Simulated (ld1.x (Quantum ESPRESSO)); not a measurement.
# Promethium: generating and testing a PAW potential

Task: generate the file, and judge it by its errors in other configurations, its logarithmic derivatives, its ghosts and its cutoff.

Method: ld1.x (Quantum ESPRESSO) 7.5, PBE, scalar-relativistic.

### 1 Starting point

Typed settings, in words:

| Property | Result |
| --- | --- |
| element | promethium (Pm, Z = 61) |
| type | PAW |
| frozen core | [Kr] |
| valence charge | 25 |
| reference configuration | 4d10 4f5 5s2 5p6 5d0 6s1.5 6p0 (charge +0.5) |
| partial waves | 5s (bound): rcut 1.85, rcutus 2.25 bohr; 6s (bound): rcut 1.85, rcutus 2.25 bohr; 5p (bound): rcut 2.50, rcutus 2.75 bohr; 6p (bound, empty): rcut 2.50, rcutus 2.75 bohr; 4d (bound): rcut 0.95, rcutus 1.05 bohr; 5d (bound, empty): rcut 0.95, rcutus 1.05 bohr; 4f (bound): rcut 1.25, rcutus 1.65 bohr; 4f channel at 1.75 Ry: rcut 1.25, rcutus 1.65 bohr |
| local potential | all-electron potential smoothed inside 1.75 bohr (lloc = -2) |
| core correction | Bessel-smoothed model core inside 0.60 bohr |
| augmentation charge | BG, radius 1.10 bohr |

### 2 The generation run

Pm.in reads:

```
 &input
   title='Pm', zed=61., rel=1, dft='PBE', iswitch=3,
   config='[Xe] 4f5 5d0 6s1.5 6p0',
   nld=4, rlderiv=3.00, eminld=-11.0, emaxld=5.0, deld=0.04
 /
 &inputp
   pseudotype=3, lpaw=.true., tm=.true., lloc=-2, rcloc=1.75,
   nlcc=.true., new_core_ps=.true., rcore=0.60,
   which_augfun='BG', rmatch_augfun=1.10,
   file_pseudopw='Pm.UPF', file_wfcaegen='ae.wfc', file_wfcncgen='nc.wfc', file_beta='beta', file_chi='chi', file_wfcusgen='us.wfc'
 /
8
5S  1  0   2.00   0.00  1.85  2.25  0.0
6S  2  0   1.50   0.00  1.85  2.25  0.0
5P  2  1   6.00   0.00  2.50  2.75  0.0
6P  3  1   0.00   0.00  2.50  2.75  0.0
4D  3  2  10.00   0.00  0.95  1.05  0.0
5D  4  2   0.00   0.00  0.95  1.05  0.0
4F  4  3   5.00   0.00  1.25  1.65  0.0
4F  4  3   0.00   1.75  1.25  1.65  0.0
 &test
   configts(1)='4d10 4f5 5s2 5p6 5d0 6s1.5 6p0'
 /
```

Command:

```
$ ld1.x < Pm.in > Pm.out
```

Output in Pm.out (without the banner and most projector matrices):

```text
     Program LD1 v.7.5
     --------------------------- All-electron run ----------------------------

     Pm
     scalar relativistic calculation

     atomic number is 61.00
     dft =PBE   lsd =0 sic =0 latt =0  beta=0.20 tr2=1.0E-14
     Exchange-correlation= PBE
                           (   1   4   3   4   0   0   0)
     mesh =1259 r(mesh) = 100.89962 a.u. xmin = -7.00 dx = 0.01250
     1 Ry =  13.60569312 eV, c = 137.03599908

     n l     nl                  e(Ry)          e(Ha)          e(eV)
     1 0     1S 1( 2.00)     -3309.4514     -1654.7257    -45027.3796
     2 0     2S 1( 2.00)      -538.2476      -269.1238     -7323.2320
     2 1     2P 1( 6.00)      -480.6653      -240.3326     -6539.7844
     3 0     3S 1( 2.00)      -117.5366       -58.7683     -1599.1668
     3 1     3P 1( 6.00)       -99.4587       -49.7294     -1353.2050
     4 0     4S 1( 2.00)       -23.5370       -11.7685      -320.2373
     4 1     4P 1( 6.00)       -17.6061        -8.8030      -239.5428
     3 2     3D 1(10.00)       -74.6933       -37.3466     -1016.2540
     5 0     5S 1( 2.00)        -3.2898        -1.6449       -44.7597
     5 1     5P 1( 6.00)        -1.8783        -0.9392       -25.5558
     4 2     4D 1(10.00)        -9.2320        -4.6160      -125.6074
     4 3     4F 1( 5.00)        -0.3681        -0.1840        -5.0081
     5 2     5D 1( 0.00)        -0.3241        -0.1620        -4.4091
     6 0     6S 1( 1.50)        -0.4300        -0.2150        -5.8503
     6 1     6P 1( 0.00)        -0.2327        -0.1163        -3.1656

     final scf error:  2.0E-15 reached in  32 iterations

     Etot =  -20040.967306 Ry,  -10020.483653 Ha, -272671.251051 eV

     Ekin =   21377.155360 Ry,   10688.577680 Ha,  290851.015666 eV
     Encl =  -48718.607645 Ry,  -24359.303822 Ha, -662850.424996 eV
     Eh   =    7757.609446 Ry,    3878.804723 Ha,  105547.653490 eV
     Exc  =    -457.124467 Ry,    -228.562233 Ha,   -6219.495211 eV

     normalization and overlap integrals

     s(1S/1S) =  1.000000  <r> =   0.0232  <r2> =    0.0007  r(max) =   0.0148
     s(2S/2S) =  1.000000  <r> =   0.0990  <r2> =    0.0116  r(max) =   0.0843
     s(2P/2P) =  1.000000  <r> =   0.0871  <r2> =    0.0093  r(max) =   0.0673
     s(3S/3S) =  1.000000  <r> =   0.2605  <r2> =    0.0775  r(max) =   0.2379
     s(3P/3P) =  1.000000  <r> =   0.2588  <r2> =    0.0776  r(max) =   0.2350
     s(4S/4S) =  1.000000  <r> =   0.5929  <r2> =    0.3966  r(max) =   0.5497
     s(4P/4P) =  1.000000  <r> =   0.6278  <r2> =    0.4482  r(max) =   0.5779
     s(3D/3D) =  1.000000  <r> =   0.2362  <r2> =    0.0657  r(max) =   0.1924
     s(5S/5S) =  1.000000  <r> =   1.4404  <r2> =    2.3347  r(max) =   1.2861
     s(5P/5P) =  1.000000  <r> =   1.6921  <r2> =    3.2558  r(max) =   1.4574
     s(4D/4D) =  1.000000  <r> =   0.6883  <r2> =    0.5499  r(max) =   0.6000
     s(4F/4F) =  1.000000  <r> =   1.0604  <r2> =    1.5800  r(max) =   0.6387
     s(5D/5D) =  1.000000  <r> =   3.0428  <r2> =   11.2716  r(max) =   2.1741
     s(6S/6S) =  1.000000  <r> =   4.1522  <r2> =   19.4488  r(max) =   3.6296
     s(6P/6P) =  1.000000  <r> =   5.4526  <r2> =   33.6319  r(max) =   4.6605

     ------------------------ End of All-electron run ------------------------

     --------------------- Generating PAW atomic setup --------------------

      Generating local potential from pseudized AE potential:
      Matching radius rcloc =   1.7500
      Enforcing V''(0)=0 (lloc=-2)

      Local pseudo, rcloc= 1.758 Estimated cut-off energy=    10.19 Ry

      Computing core charge for nlcc:

       r > 0.61 : true rho core
      Core charge pseudized with two Bessel functions
      Integrated core pseudo-charge :  11.67
      Wfc-us  5S rcutus= 2.257  Estimated cut-off energy=    10.76 Ry
      Wfc-us  6S rcutus= 2.257  Estimated cut-off energy=    21.55 Ry
      Wfc-us  5P rcutus= 2.757  Estimated cut-off energy=    11.30 Ry
      Wfc-us  6P rcutus= 2.757  Estimated cut-off energy=    21.02 Ry
      Wfc-us  4D rcutus= 1.040  Estimated cut-off energy=   111.70 Ry
      Wfc-us  5D rcutus= 1.040  Estimated cut-off energy=   192.74 Ry
      Wfc-us  4F rcutus= 1.631  Estimated cut-off energy=    59.64 Ry
      Wfc-us  4F rcutus= 1.631  Estimated cut-off energy=   102.88 Ry

     Required augmentation: BG   radius:    1.100000
     Message from routine us2paw:
     WARNING: using Bloechl style augmentation functions is not a good idea, as analytical overlap are not implemented in pwscf: use BESSEL or GAUSS instead.
     Message from routine us2paw:
     WARNING: using Bloechl style augmentation functions is not a good idea, as analytical overlap are not implemented in pwscf: use BESSEL or GAUSS instead.
     Message from routine us2paw:
     WARNING: using Bloechl style augmentation functions is not a good idea, as analytical overlap are not implemented in pwscf: use BESSEL or GAUSS instead.
     Message from routine us2paw:
     WARNING: using Bloechl style augmentation functions is not a good idea, as analytical overlap are not implemented in pwscf: use BESSEL or GAUSS instead.
     [... 1 repeated line left out ...]
     WARNING: using Bloechl style augmentation functions is not a good idea, as analytical overlap are not implemented in pwscf: use BESSEL or GAUSS instead.
     [... 1 repeated line left out ...]
     WARNING: using Bloechl style augmentation functions is not a good idea, as analytical overlap are not implemented in pwscf: use BESSEL or GAUSS instead.
     [... 1 repeated line left out ...]
     WARNING: using Bloechl style augmentation functions is not a good idea, as analytical overlap are not implemented in pwscf: use BESSEL or GAUSS instead.
     [... 1 repeated line left out ...]
     WARNING: using Bloechl style augmentation functions is not a good idea, as analytical overlap are not implemented in pwscf: use BESSEL or GAUSS instead.
     [... 1 repeated line left out ...]
     WARNING: using Bloechl style augmentation functions is not a good idea, as analytical overlap are not implemented in pwscf: use BESSEL or GAUSS instead.
     [... 1 repeated line left out ...]
     WARNING: using Bloechl style augmentation functions is not a good idea, as analytical overlap are not implemented in pwscf: use BESSEL or GAUSS instead.
     [... 1 repeated line left out ...]
     WARNING: using Bloechl style augmentation functions is not a good idea, as analytical overlap are not implemented in pwscf: use BESSEL or GAUSS instead.
     [... 1 repeated line left out ...]
     WARNING: using Bloechl style augmentation functions is not a good idea, as analytical overlap are not implemented in pwscf: use BESSEL or GAUSS instead.
     [... 1 repeated line left out ...]
     WARNING: using Bloechl style augmentation functions is not a good idea, as analytical overlap are not implemented in pwscf: use BESSEL or GAUSS instead.
     [... 1 repeated line left out ...]
     WARNING: using Bloechl style augmentation functions is not a good idea, as analytical overlap are not implemented in pwscf: use BESSEL or GAUSS instead.
     [... 1 repeated line left out ...]
     WARNING: using Bloechl style augmentation functions is not a good idea, as analytical overlap are not implemented in pwscf: use BESSEL or GAUSS instead.
     [... 1 repeated line left out ...]
     WARNING: using Bloechl style augmentation functions is not a good idea, as analytical overlap are not implemented in pwscf: use BESSEL or GAUSS instead.
     [... 1 repeated line left out ...]
     WARNING: using Bloechl style augmentation functions is not a good idea, as analytical overlap are not implemented in pwscf: use BESSEL or GAUSS instead.
     [... 1 repeated line left out ...]
     WARNING: using Bloechl style augmentation functions is not a good idea, as analytical overlap are not implemented in pwscf: use BESSEL or GAUSS instead.
     [... 1 repeated line left out ...]
     WARNING: using Bloechl style augmentation functions is not a good idea, as analytical overlap are not implemented in pwscf: use BESSEL or GAUSS instead.
     [... 1 repeated line left out ...]
     WARNING: using Bloechl style augmentation functions is not a good idea, as analytical overlap are not implemented in pwscf: use BESSEL or GAUSS instead.
     [... 1 repeated line left out ...]
     WARNING: using Bloechl style augmentation functions is not a good idea, as analytical overlap are not implemented in pwscf: use BESSEL or GAUSS instead.
     [... 1 repeated line left out ...]
     WARNING: using Bloechl style augmentation functions is not a good idea, as analytical overlap are not implemented in pwscf: use BESSEL or GAUSS instead.
     [... 1 repeated line left out ...]
     WARNING: using Bloechl style augmentation functions is not a good idea, as analytical overlap are not implemented in pwscf: use BESSEL or GAUSS instead.
     [... 1 repeated line left out ...]
     WARNING: using Bloechl style augmentation functions is not a good idea, as analytical overlap are not implemented in pwscf: use BESSEL or GAUSS instead.
     [... 1 repeated line left out ...]
     WARNING: using Bloechl style augmentation functions is not a good idea, as analytical overlap are not implemented in pwscf: use BESSEL or GAUSS instead.
     [... 1 repeated line left out ...]
     WARNING: using Bloechl style augmentation functions is not a good idea, as analytical overlap are not implemented in pwscf: use BESSEL or GAUSS instead.
     [... 1 repeated line left out ...]
     WARNING: using Bloechl style augmentation functions is not a good idea, as analytical overlap are not implemented in pwscf: use BESSEL or GAUSS instead.
     [... 1 repeated line left out ...]
     WARNING: using Bloechl style augmentation functions is not a good idea, as analytical overlap are not implemented in pwscf: use BESSEL or GAUSS instead.
     [... 1 repeated line left out ...]
     WARNING: using Bloechl style augmentation functions is not a good idea, as analytical overlap are not implemented in pwscf: use BESSEL or GAUSS instead.
     [... 1 repeated line left out ...]
     WARNING: using Bloechl style augmentation functions is not a good idea, as analytical overlap are not implemented in pwscf: use BESSEL or GAUSS instead.
     Gaussians generated with zeta:    27.921617

     Estimated PAW energy = -973.610934 Ryd

     The PAW screened D coefficients
     5.07672     2.30091     0.00000     0.00000     0.00000     0.00000
     0.00000     0.00000
     2.30091     0.94416     0.00000     0.00000     0.00000     0.00000
     0.00000     0.00000
     0.00000     0.00000     0.08079     0.70930     0.00000     0.00000
     0.00000     0.00000
     0.00000     0.00000     0.70930     0.36283     0.00000     0.00000
     0.00000     0.00000
     0.00000     0.00000     0.00000     0.00000   -17.76402    -4.28143
     0.00000     0.00000
     0.00000     0.00000     0.00000     0.00000    -4.28143    -2.44870
     0.00000     0.00000
     0.00000     0.00000     0.00000     0.00000     0.00000     0.00000
    -2.12210    -2.79918
     0.00000     0.00000     0.00000     0.00000     0.00000     0.00000
    -2.79918   -11.15351

     The PAW descreened D coefficients (US)
   -18.71566    -9.56747     0.00000     0.00000     0.00000     0.00000
     0.00000     0.00000
    -9.56747    -4.74649     0.00000     0.00000     0.00000     0.00000
     0.00000     0.00000
     0.00000     0.00000     7.60547    -6.78282     0.00000     0.00000
     0.00000     0.00000
     0.00000     0.00000    -6.78282    -6.78825     0.00000     0.00000
     0.00000     0.00000
     0.00000     0.00000     0.00000     0.00000    -8.48182    -4.89977
     0.00000     0.00000
     0.00000     0.00000     0.00000     0.00000    -4.89977    -3.37987
     0.00000     0.00000
     0.00000     0.00000     0.00000     0.00000     0.00000     0.00000
    17.62580     0.07291
     0.00000     0.00000     0.00000     0.00000     0.00000     0.00000
     0.07291   -23.22438

     ------------------- End of pseudopotential generation -------------------

     [... the all-electron block is printed once more ...]


     Computing logarithmic derivative in   2.99037
     Computing logarithmic derivative in   2.99037
     Computing the partial wave expansion
     R is outside the sphere for l=    0 j= 0.00
     R is outside the sphere for l=    0 j= 0.00
     R is outside the sphere for l=    1 j= 0.00
     R is outside the sphere for l=    1 j= 0.00
     R is outside the sphere for l=    2 j= 0.00
     R is outside the sphere for l=    2 j= 0.00
     R is outside the sphere for l=    3 j= 0.00
     R is outside the sphere for l=    3 j= 0.00

     ---------------------- Testing the pseudopotential ----------------------

     Pm
     scalar relativistic calculation

     atomic number is 61.00   valence charge is 25.00
     dft = SLA  PW   PBX  PBC   lsd =0 sic =0 latt =0  beta=0.20 tr2=1.0E-14
     mesh =1259 r(mesh) = 100.89962 xmin = -7.00 dx = 0.01250

     n l     nl             e AE (Ry)        e PS (Ry)    De AE-PS (Ry)
     3 2     4D   1(10.00)       -9.23197       -9.23172       -0.00025
     4 3     4F   1( 5.00)       -0.36809       -0.36786       -0.00023
     1 0     5S   1( 2.00)       -3.28977       -3.28974       -0.00004
     2 1     5P   1( 6.00)       -1.87832       -1.87817       -0.00015
     4 2     5D   1( 0.00)       -0.32406       -0.32403       -0.00003
     2 0     6S   1( 1.50)       -0.42999       -0.43000        0.00001
     3 1     6P   1( 0.00)       -0.23267       -0.23272        0.00005

     eps = 6.0E-15  iter = 19

     Etot =  -20040.967306 Ry,  -10020.483653 Ha, -272671.251051 eV
     Etotps =  -973.610925 Ry,    -486.805463 Ha,  -13246.651471 eV

     Ekin =     860.328779 Ry,     430.164390 Ha,   11705.369355 eV
     Encl =   -1854.223946 Ry,    -927.111973 Ha,  -25228.001987 eV
     Ehrt =     477.409021 Ry,     238.704510 Ha,    6495.480628 eV
     Ecxc =    -457.124779 Ry,    -228.562390 Ha,   -6219.499468 eV
     (Ecc =     -32.964733 Ry,     -16.482366 Ha,    -448.508039 eV)

     ---------------------- End of pseudopotential test ----------------------
```

Wall time 2.8 s (1 thread of Neoverse-V2, shared host). (Generation and the later configuration tests together.)

All-electron and pseudo partial waves u(r) = r·R(r), from the program's wave files:

| r (bohr) | 6p AE | 6p PS |
| --- | --- | --- |
| 0.138 | 0.0540 | 0.0175 |
| 0.275 | 0.0223 | 0.0670 |
| 0.413 | -0.1026 | 0.1417 |
| 0.550 | -0.1105 | 0.2293 |
| 0.688 | -0.0347 | 0.3181 |
| 0.825 | 0.0596 | 0.3942 |
| 0.963 | 0.1381 | 0.4483 |
| 1.100 | 0.1878 | 0.4725 |
| 1.238 | 0.2091 | 0.4650 |
| 1.375 | 0.2060 | 0.4277 |
| 1.513 | 0.1842 | 0.3660 |
| 1.650 | 0.1493 | 0.2884 |
| 1.788 | 0.1055 | 0.2028 |
| 1.925 | 0.0569 | 0.1181 |
| 2.062 | 0.0061 | 0.0395 |
| 2.200 | -0.0453 | -0.0305 |
| 2.338 | -0.0955 | -0.0907 |
| 2.475 | -0.1432 | -0.1423 |
| 2.613 | -0.1884 | -0.1884 |
| 2.750 | -0.2303 | -0.2303 |
| 2.888 | -0.2690 | -0.2690 |
| 3.025 | -0.3041 | -0.3041 |
| 3.162 | -0.3357 | -0.3357 |
| 3.300 | -0.3642 | -0.3642 |
| 3.438 | -0.3894 | -0.3894 |
| 3.575 | -0.4112 | -0.4112 |

(Part 1 of 2 ends here.)
